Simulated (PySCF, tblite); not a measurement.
**C₅H₈BrNSi: geometry, infrared bands and NMR shifts**

Wanted: the infrared bands and NMR shifts of C₅H₈BrNSi (`BrC[SiH2]n1cccc1`), by calculation.

The runs use tblite 0.8.0 and PySCF 2.14.0, with density-fitted response routines of our own; the level of theory stands in each step. All values are computed, except where a source is named. Atoms count from 0, in the outputs and in this text.

## 1. Starting geometry

16 atoms, charge 0, multiplicity 1; geometry from: force field or distance geometry start.

Bonds of the start (Å): Br0–C1 1.93, C1–Si2 1.89, Si2–N3 1.79, N3–C4 1.35, C4–C5 1.40, C5–C6 1.38, C6–C7 1.37, C7–N3 1.34, C1–H8 1.11, C1–H9 1.13, Si2–H10 1.48, Si2–H11 1.47, C4–H12 1.09, C5–H13 1.09, C6–H14 1.09, C7–H15 1.10.

## 2. Geometry optimisation with GFN2-xTB

Job settings and geometry (Å):

```
{"job": {"kind": "relax", "xc": "GFN2-xTB", "basis": "xTB"}, "charge": 0, "multiplicity": 1}
Br    -3.625400    -0.561400    -1.480100
C     -2.476200     0.509500    -0.362900
Si    -1.287300    -0.641900     0.553900
N      0.412900    -0.217600     0.208000
C      1.483700    -0.820400     0.776200
C      2.638000    -0.223500     0.257700
C      2.189100     0.746700    -0.616000
C      0.814700     0.743700    -0.632200
H     -1.918000     1.288300    -0.919300
H     -3.154800     1.012100     0.393200
H     -1.609000    -0.483100     1.990400
H     -1.639600    -2.026900     0.203100
H      1.511100    -1.633700     1.508700
H      3.672900    -0.473600     0.502100
H      2.839300     1.406600    -1.181300
H      0.141000     1.384000    -1.213000
```

Run with:

```bash
$ OMP_NUM_THREADS=1 python probes_run.py task.json out
```

This one command runs all jobs of the session in turn.

The program printed:

```text
step      E/eV     max force
  0    -639.88346    2.985
  1    -640.09685    0.735
  2    -640.13465    0.486
  3    -640.17420    0.511
  4    -640.19403    0.338
  5    -640.20781    0.253
  6    -640.21596    0.242
  7    -640.22478    0.213
  8    -640.23059    0.196
  9    -640.23490    0.180
 10    -640.23837    0.129
 11    -640.24174    0.146
 12    -640.24443    0.124
 13    -640.24618    0.112
 14    -640.24725    0.082
 15    -640.24803    0.090
 16    -640.24871    0.086
 17    -640.24935    0.077
 18    -640.24988    0.057
 19    -640.25031    0.057
 20    -640.25067    0.052
 21    -640.25099    0.058
 22    -640.25130    0.039
 23    -640.25159    0.038
 24    -640.25186    0.040
 25    -640.25210    0.039
 26    -640.25231    0.035
 27    -640.25244    0.035
 28    -640.25253    0.029
 29    -640.25261    0.022
 30    -640.25270    0.027
 31    -640.25283    0.040
 32    -640.25294    0.040
 33    -640.25304    0.024
 34    -640.25312    0.028
 35    -640.25322    0.035
 36    -640.25336    0.050
 37    -640.25355    0.058
 38    -640.25376    0.043
 39    -640.25394    0.029
 40    -640.25407    0.029
 41    -640.25417    0.029
 42    -640.25428    0.026
 43    -640.25443    0.035
 44    -640.25461    0.035
 45    -640.25478    0.034
 46    -640.25490    0.038
 47    -640.25499    0.038
 48    -640.25510    0.035
 49    -640.25523    0.028
 50    -640.25538    0.037
 51    -640.25556    0.051
 52    -640.25585    0.062
 53    -640.25646    0.076
 54    -640.25785    0.127
 55    -640.25997    0.228
 56    -640.26464    0.218
 57    -640.26923    0.354
 58    -640.27997    0.239
 59    -640.28539    0.273
 60    -640.29057    0.281
 61    -640.29843    0.273
 62    -640.30373    0.282
 63    -640.30947    0.284
 64    -640.31461    0.192
 65    -640.31984    0.145
 66    -640.32275    0.134
 67    -640.32497    0.130
 68    -640.32703    0.109
 69    -640.32847    0.145
 70    -640.33088    0.119
 71    -640.33325    0.098
 72    -640.33559    0.080
 73    -640.33694    0.088
 74    -640.33819    0.093
 75    -640.33948    0.086
 76    -640.34099    0.073
 77    -640.34250    0.071
 78    -640.34357    0.046
 79    -640.34414    0.055
 80    -640.34445    0.051
 81    -640.34477    0.057
 82    -640.34529    0.066
 83    -640.34608    0.079
 84    -640.34700    0.083
 85    -640.34815    0.077
 86    -640.34939    0.076
 87    -640.35067    0.071
 88    -640.35179    0.092
 89    -640.35269    0.085
 90    -640.35346    0.065
 91    -640.35416    0.056
 92    -640.35470    0.070
 93    -640.35509    0.044
 94    -640.35532    0.024
 95    -640.35542    0.018
 96    -640.35547    0.016
 97    -640.35552    0.019
 98    -640.35559    0.021
 99    -640.35565    0.021
100    -640.35570    0.026
101    -640.35574    0.025
102    -640.35579    0.018
103    -640.35584    0.014
104    -640.35588    0.013
105    -640.35591    0.013
106    -640.35594    0.011
107    -640.35598    0.013
108    -640.35601    0.014
109    -640.35604    0.016
110    -640.35608    0.018
111    -640.35616    0.025
112    -640.35632    0.043
113    -640.35663    0.060
114    -640.35706    0.061
115    -640.35735    0.046
116    -640.35747    0.030
117    -640.35754    0.037
118    -640.35763    0.024
119    -640.35783    0.037
120    -640.35810    0.044
121    -640.35847    0.045
122    -640.35885    0.040
123    -640.35940    0.046
124    -640.36015    0.045
125    -640.36085    0.071
126    -640.36048    0.071
127    -640.36138    0.085
128    -640.36157    0.053
129    -640.36180    0.046
130    -640.36195    0.024
131    -640.36203    0.027
132    -640.36214    0.026
133    -640.36235    0.034
134    -640.36252    0.031
135    -640.36270    0.025
136    -640.36283    0.026
137    -640.36295    0.026
138    -640.36303    0.021
139    -640.36311    0.022
140    -640.36321    0.024
141    -640.36334    0.025
142    -640.36341    0.019
143    -640.36345    0.016
144    -640.36348    0.013
145    -640.36350    0.012
146    -640.36352    0.011
147    -640.36353    0.012
148    -640.36355    0.009
```

Relaxation path: (not every step is listed)

| step | energy from step 0 (eV) | largest force (eV/Å) |
| --- | --- | --- |
| 0 | 0.0000 | 2.9848 |
| 1 | -0.2134 | 0.7354 |
| 2 | -0.2512 | 0.4863 |
| 3 | -0.2907 | 0.5106 |
| 4 | -0.3106 | 0.3380 |
| 5 | -0.3243 | 0.2534 |
| 6 | -0.3325 | 0.2419 |
| 7 | -0.3413 | 0.2133 |
| 8 | -0.3471 | 0.1963 |
| 21 | -0.3675 | 0.0578 |
| 34 | -0.3697 | 0.0284 |
| 47 | -0.3715 | 0.0376 |
| 60 | -0.4071 | 0.2810 |
| 73 | -0.4535 | 0.0878 |
| 86 | -0.4659 | 0.0755 |
| 99 | -0.4722 | 0.0214 |
| 112 | -0.4729 | 0.0432 |
| 125 | -0.4774 | 0.0708 |
| 138 | -0.4796 | 0.0214 |
| 143 | -0.4800 | 0.0157 |
| 144 | -0.4800 | 0.0127 |
| 145 | -0.4800 | 0.0117 |
| 146 | -0.4801 | 0.0106 |
| 147 | -0.4801 | 0.0118 |
| 148 | -0.4801 | 0.0091 |

Distances of close pairs at the start and the end, largest changes first:

| bond | before (Å) | after (Å) | change (Å) |
| --- | --- | --- | --- |
| C1–H9 | 1.133 | 1.087 | -0.047 |
| Si2–N3 | 1.786 | 1.741 | -0.045 |
| C4–C5 | 1.399 | 1.359 | -0.041 |
| C5–C6 | 1.381 | 1.417 | +0.037 |
| N3–C7 | 1.338 | 1.374 | +0.036 |
| C7–H15 | 1.096 | 1.072 | -0.024 |
| C4–H12 | 1.095 | 1.071 | -0.024 |
| Br0–C1 | 1.928 | 1.950 | +0.022 |

The next job starts from the end point, and lists it.

## 3. Vibrational analysis with GFN2-xTB

Job settings and geometry (Å):

```
{"job": {"kind": "ir", "xc": "GFN2-xTB", "basis": "xTB"}, "charge": 0, "multiplicity": 1}
Br    -4.220173    -0.169263    -0.228882
C     -2.389692     0.431027    -0.529076
Si    -1.260927    -0.746251     0.450287
N      0.379679    -0.221755     0.196715
C      1.471637    -0.839141     0.750151
C      2.603999    -0.194072     0.366281
C      2.202901     0.879803    -0.467082
C      0.847581     0.833468    -0.548927
H     -2.234297     0.401528    -1.604184
H     -2.351575     1.463113    -0.190831
H     -1.593674    -0.644674     1.872567
H     -1.427315    -2.103789    -0.073612
H      1.338151    -1.696312     1.378830
H      3.609979    -0.445306     0.638768
H      2.848707     1.592213    -0.941255
H      0.167421     1.468356    -1.081162
```

The program printed:

```text
mode    cm-1     km/mol
  1      32.0      1.24
  2      58.5      5.23
  3      74.5      4.51
  4     130.6      3.58
  5     135.0      0.15
  6     242.4      3.78
  7     472.3     46.22
  8     500.7     23.96
  9     571.2      2.29
 10     577.2      0.31
 11     583.5     41.03
 12     597.7     25.45
 13     730.7     59.92
 14     734.2    184.31
 15     760.8    282.75
 16     767.1      0.96
 17     771.0    175.74
 18     779.9     17.44
 19     824.9      3.80
 20     836.2      0.79
 21     842.1      0.01
 22     928.3     14.17
 23    1076.2     22.18
 24    1077.7      8.67
 25    1082.4      2.23
 26    1099.3     45.87
 27    1168.6      4.99
 28    1195.0      7.29
 29    1256.8    222.23
 30    1317.5      3.32
 31    1404.5     49.11
 32    1425.2     14.64
 33    1475.7    144.86
 34    1573.2      0.43
 35    2267.7    314.35
 36    2284.3    112.91
 37    3009.8      9.97
 38    3013.5      7.19
 39    3155.3      6.87
 40    3159.7     24.16
 41    3168.6     65.51
 42    3176.6     20.62
```

Which atoms move in the most intense modes:

| cm⁻¹ | km/mol | atoms |
| --- | --- | --- |
| 734 | 184.3 | H11 37 %, H10 36 %, C1 20 % |
| 761 | 282.8 | C1 31 %, Si2 28 %, H11 14 %, H10 14 % |
| 771 | 175.7 | H11 41 %, H10 41 %, Si2 11 % |
| 1257 | 222.2 | N3 44 %, C6 20 %, C5 19 % |
| 1476 | 144.9 | C7 30 %, C4 29 %, C6 13 %, C5 12 % |
| 2268 | 314.4 | H11 58 %, H10 38 % |
| 2284 | 112.9 | H10 59 %, H11 39 % |
| 3169 | 65.5 | H14 34 %, H12 30 %, H15 22 % |

## 4. Nuclear shieldings: PBE0/pcSseg-1

The job, as its differences from that of step 3:

```diff
@@ -1,2 +1,2 @@
-{"job": {"kind": "ir", "xc": "GFN2-xTB", "basis": "xTB"}, "charge": 0, "multiplicity": 1}
+{"job": {"kind": "nmr", "xc": "PBE0", "basis": "pcSseg-1"}, "charge": 0, "multiplicity": 1}
 Br    -4.220173    -0.169263    -0.228882
```

With the program's defaults for keys left out, this is: GIAO PBE0/pcSseg-1 NMR shielding, non-relativistic, gas phase.

The program printed:

```text
coarse grid: 64544 points
cycle   1  E = -3112.6703076828  dE =  3.170e-02  |g| = 7.821e-01  |ddm| = 3.845e+00
cycle   2  E = -3112.6522988016  dE =  1.801e-02  |g| = 5.929e-01  |ddm| = 9.567e-01
cycle   3  E = -3112.7074036207  dE = -5.510e-02  |g| = 2.450e-01  |ddm| = 7.338e-01
cycle   4  E = -3112.7214922199  dE = -1.409e-02  |g| = 7.887e-02  |ddm| = 2.607e-01
cycle   5  E = -3112.7227661238  dE = -1.274e-03  |g| = 1.546e-02  |ddm| = 7.320e-02
cycle   6  E = -3112.7228153902  dE = -4.927e-05  |g| = 3.869e-03  |ddm| = 1.441e-02
cycle   7  E = -3112.7228181215  dE = -2.731e-06  |g| = 1.228e-03  |ddm| = 3.269e-03
final grid: 135008 points
cycle   8  E = -3112.7228355944  dE =  1.893e-07  |g| = 1.563e-03  |ddm| = 2.565e-03
cycle   9  E = -3112.7228350950  dE =  4.994e-07  |g| = 2.125e-03  |ddm| = 2.698e-03
cycle  10  E = -3112.7228361488  dE = -1.054e-06  |g| = 1.956e-04  |ddm| = 1.651e-03
cycle  11  E = -3112.7228361586  dE = -9.783e-09  |g| = 2.586e-05  |ddm| = 1.883e-04
cycle  12  E = -3112.7228361587  dE = -1.246e-10  |g| = 9.420e-06  |ddm| = 2.984e-05
converged SCF energy = -3112.7228361587

GIAO shielding tensors (ppm)
atom      isotropic    diamagn.    paramagn.     s11        s22        s33       span
  0 Br    2520.662    3119.435    -598.774   2148.754   2331.154   3082.077    933.323
  1 C      168.361     252.324     -83.963    149.454    154.046    201.583     52.129
  2 Si     386.870     880.416    -493.546    361.957    368.559    430.094     68.137
  3 N       97.203     330.414    -233.211     12.937     79.992    198.681    185.744
  4 C       61.045     250.358    -189.314    -18.435     62.342    139.228    157.663
  5 C       68.015     256.757    -188.742    -16.188     58.679    161.553    177.741
  6 C       69.688     256.881    -187.193    -14.160     60.321    162.903    177.063
  7 C       62.238     251.646    -189.408    -19.743     69.628    136.829    156.572
  8 H       28.555      30.460      -1.905     20.745     28.207     36.714     15.969
  9 H       28.550      30.473      -1.923     20.722     28.200     36.728     16.006
 10 H       26.573      28.966      -2.393     21.788     26.998     30.934      9.145
 11 H       26.567      28.962      -2.395     21.781     26.983     30.936      9.155
 12 H       24.980      30.434      -5.455     21.056     25.673     28.210      7.153
 13 H       25.012      31.064      -6.053     22.493     25.540     27.003      4.510
 14 H       25.168      31.754      -6.586     22.561     25.437     27.507      4.946
 15 H       25.381      33.516      -8.135     20.481     25.663     29.998      9.517
```

It took 74 s on 1 thread of Arm Neoverse N1, shared host; peak memory 0.87 GiB.

The references, computed at this level on geometries of the same kind, shield at (ppm): ¹H TMS 31.72, ¹³C TMS 186.9, ²⁹Si TMS 349.2, ¹⁵N NH3 267.7, ⁷⁹Br HBr 2622. Their shielding less the atom's gives the shift. The references are single molecules in the gas phase, so shifts against H2O, NH3, PH3, H3PO4 or CFCl3 are not on the usual liquid scales and can be off by tens of ppm. Atoms listed in one row are averaged.

| atoms | environment | σ (ppm) | δ (ppm) | δ scaled to CDCl3 |
| --- | --- | --- | --- | --- |
| C4, C7 | aromatic CH next to a ring nitrogen | 61.6 | 125.3 | 120.4 |
| C5, C6 | aromatic CH | 68.9 | 118.1 | 113.3 |
| C1 | sp3 CH2 bonded to Br and Si | 168.4 | 18.6 | 1.4 |
| H13, H14 | hydrogen on an aromatic CH | 25.09 | 6.63 | 6.35 |
| H12, H15 | hydrogen on an aromatic CH next to a ring nitrogen | 25.18 | 6.54 | 6.27 |
| H10, H11 | hydrogen on a silicon bonded to C, N | 26.57 | 5.15 | – |
| H8, H9 | hydrogen on an sp3 CH2 bonded to Br and Si | 28.55 | 3.16 | 3.09 |
| Br0 | bromine bonded to C | 2521 | 101 | – |
| Si2 | silicon bonded to C, N, 2 H | 386.9 | -37.7 | – |
| N3 | pyrrole-type ring nitrogen | 97.2 | 170.5 | – |

The scaled column applies a straight-line fit of computed shieldings to shifts measured in CDCl3, with any fitted terms for Cl, Br or S neighbours (root-mean-square error 0.16 ppm for H, 1.9 ppm for C).

The run also stored atomic charges by several schemes (e):

| atoms | Mulliken | IAO | Hirshfeld | ESP fit |
| --- | --- | --- | --- | --- |
| Br0 | -0.17 | -0.04 | -0.03 | -0.04 |
| C1 | -0.52 | -0.59 | -0.14 | -0.70 |
| Si2 | 0.83 | 0.91 | 0.38 | 0.46 |
| N3 | -0.70 | -0.36 | -0.11 | 0.21 |
| C4, C7 | 0.14 | -0.11 | -0.04 | -0.33 |
| C5, C6 | -0.16 | -0.22 | -0.09 | -0.20 |

Mayer bond orders: Br0–C1 0.99, C1–Si2 0.85, Si2–N3 0.83, N3–C4 1.12, C4–C5 1.56, C5–C6 1.33, C6–C7 1.55, C7–N3 1.11.

Ring of atoms N3, C4, C5, C6, C7: NICS(0) -13.2, NICS(1) -11.1, NICS(1)zz -29.5 ppm (means of both faces).

## 5. Results

```
                                                               quantity                       value
                              strongest single infrared mode (GFN2-xTB)       2268 cm⁻¹, 314 km/mol
                                           zero-point energy (GFN2-xTB)               72.0 kcal/mol
¹³C shifts against TMS (PBE0/pcSseg-1, means over atoms taken as alike)      125.3, 118.1, 18.6 ppm
 ¹H shifts against TMS (PBE0/pcSseg-1, means over atoms taken as alike)  6.63, 6.54, 5.15, 3.16 ppm
                                ⁷⁹Br shifts against HBr (PBE0/pcSseg-1)                     101 ppm
                                ²⁹Si shifts against TMS (PBE0/pcSseg-1)                   -37.7 ppm
                                 ¹⁵N shifts against NH3 (PBE0/pcSseg-1)                   170.5 ppm
```

What this shows: Over 148 steps the energy fell by 0.480 eV; of the close pairs, C1–H9 changed most, 1.133 to 1.087 Å. All 42 modes are real, so the xTB geometry is a minimum. The strongest single mode, at 2268 cm⁻¹, moves mainly H11 and H10. Unscaled tight-binding wavenumbers are off by several per cent, some by more. Its intensities can rank the bands wrongly. C1 stands next to heavy halogen, whose spin-orbit shielding this run leaves out, so the computed shift lies too far downfield, most of all for carbon beside Br or I. At PBE0/pcSseg-1: Shielding is most anisotropic at Br0 (span 933 ppm, paramagnetic term -599 ppm). NICS(1)zz of -29 ppm above the planar ring from N3 marks a diatropic (aromatic) ring current. Spin-orbit coupling is left out, which matters for shieldings and couplings at and beside the heavy atoms.
